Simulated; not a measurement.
This script for a rigid scan of one bond length of CH6AlBSe, SMILES B[Se][AlH][CH3] with the program, Python API holds a mistake.

Script `ch6albse.py`:
```python
import dft as az
import numpy as np


def main() -> None:
    geometry_ang = [
        ("B", (-0.9393, 1.5995, -1.4863)),
        ("Se", (0.6148, 2.0745, -0.3688)),
        ("Al", (1.0063, -0.2638, -0.0715)),
        ("C", (0.2409, -1.2242, 1.4423)),
        ("H", (-0.866, 1.4953, -2.6821)),
        ("H", (-2.0459, 1.523, -0.9928)),
        ("H", (2.0137, -1.0488, -1.0704)),
        ("H", (-0.8965, -1.1392, 1.3371)),
        ("H", (0.4865, -0.7662, 2.4508)),
        ("H", (0.4687, -2.3013, 1.4445)),
    ]
    system = az.Crystal.molecule()
    for symbol, xyz in geometry_ang:
        system = system.atom(symbol, xyz)

    symbols = [site.symbol for site in system.cartesian_sites]
    start = np.array([site.position_ang for site in system.cartesian_sites])
    axis = (start[4] - start[0]) / np.linalg.norm(start[4] - start[0])
    moving = [4]
    lengths, energies = [1.058, 1.106, 1.154, 1.203, 1.251, 1.299, 1.347, 1.419], []
    for length in lengths:
        xyz = start.copy()
        xyz[moving] += (length - np.linalg.norm(start[4] - start[0])) * axis
        point = az.Crystal.molecule()
        for symbol, place in zip(symbols, xyz):
            point = point.atom(symbol, place.tolist())
        calculation = point.calculation()
        calculation = calculation.basis(gaussian="def2-SVP")
        calculation = calculation.functional("hf")
        calculation = calculation.spin("collinear", total=3)
        rep = calculation.run(threads=1, pin="off").report
        energies.append(rep["free_energy_ev"])
        print(f"r = {length:6.3f} A  E = {energies[-1]:.5f} eV  <S^2> = {abs(rep['mean_field']['state']['spin_squared']):.3f}")

    fit = np.polynomial.Polynomial.fit(lengths, np.array(energies) - min(energies), 4).convert()
    roots = [r.real for r in fit.deriv().roots() if abs(r.imag) < 1e-9 and fit.deriv(2)(r.real) > 0]
    r_e = min(roots, key=lambda r: abs(r - lengths[int(np.argmin(energies))]))
    print(f"minimum of the fit at {r_e:.4f} A, force constant {fit.deriv(2)(r_e):.2f} eV/A^2")


if __name__ == "__main__":
    main()
```

```console
$ python ch6albse.py
Traceback (most recent call last):
  File "ch6albse.py", line 48, in <module>
    main()
    ~~~~^^
  File "ch6albse.py", line 37, in main
    rep = calculation.run(threads=1, pin="off").report
          ~~~~~~~~~~~~~~~^^^^^^^^^^^^^^^^^^^^^^
  ...
dft.GaussianBasisError: a molecule whose nuclei and cores have a total charge of 64 cannot have a net charge of 0 together with 3 unpaired electrons
$ echo $?
1
```
(Library frames cut from the traceback.)

What is wrong, and how is it mended?

The fault: the count of unpaired electrons doesn't fit the count of electrons. The correction:

```diff
--- before
+++ after
@@ -35,3 +35,2 @@
         calculation = calculation.functional("hf")
-        calculation = calculation.spin("collinear", total=3)
         rep = calculation.run(threads=1, pin="off").report
```

After the fix:

```console
$ python ch6albse.py
r =  1.058 A  E = -73672.03486 eV  <S^2> = 0.000
r =  1.106 A  E = -73672.22432 eV  <S^2> = 0.000
r =  1.154 A  E = -73672.32221 eV  <S^2> = 0.000
r =  1.203 A  E = -73672.34707 eV  <S^2> = 0.000
r =  1.251 A  E = -73672.31324 eV  <S^2> = 0.000
r =  1.299 A  E = -73672.23413 eV  <S^2> = 0.000
r =  1.347 A  E = -73672.11963 eV  <S^2> = 0.000
r =  1.419 A  E = -73671.89871 eV  <S^2> = 0.000
minimum of the fit at 1.1968 A, force constant 25.74 eV/A^2
```

Caveats:
- Total energies depend on the basis set; only differences at equal settings carry meaning.
- The rest of the molecule is held rigid at a force-field or estimated start geometry, and the basis set is modest; single-reference methods fail as a bond breaks.
- Hartree-Fock leaves correlation out, so bond, atomisation and ionisation energies come out well too low.
- The orbitals are restricted, so S² is zero by construction.
- It ran for 15 s on 1 thread of Arm Neoverse V1, with other jobs on the host, peak memory 0.27 GiB.
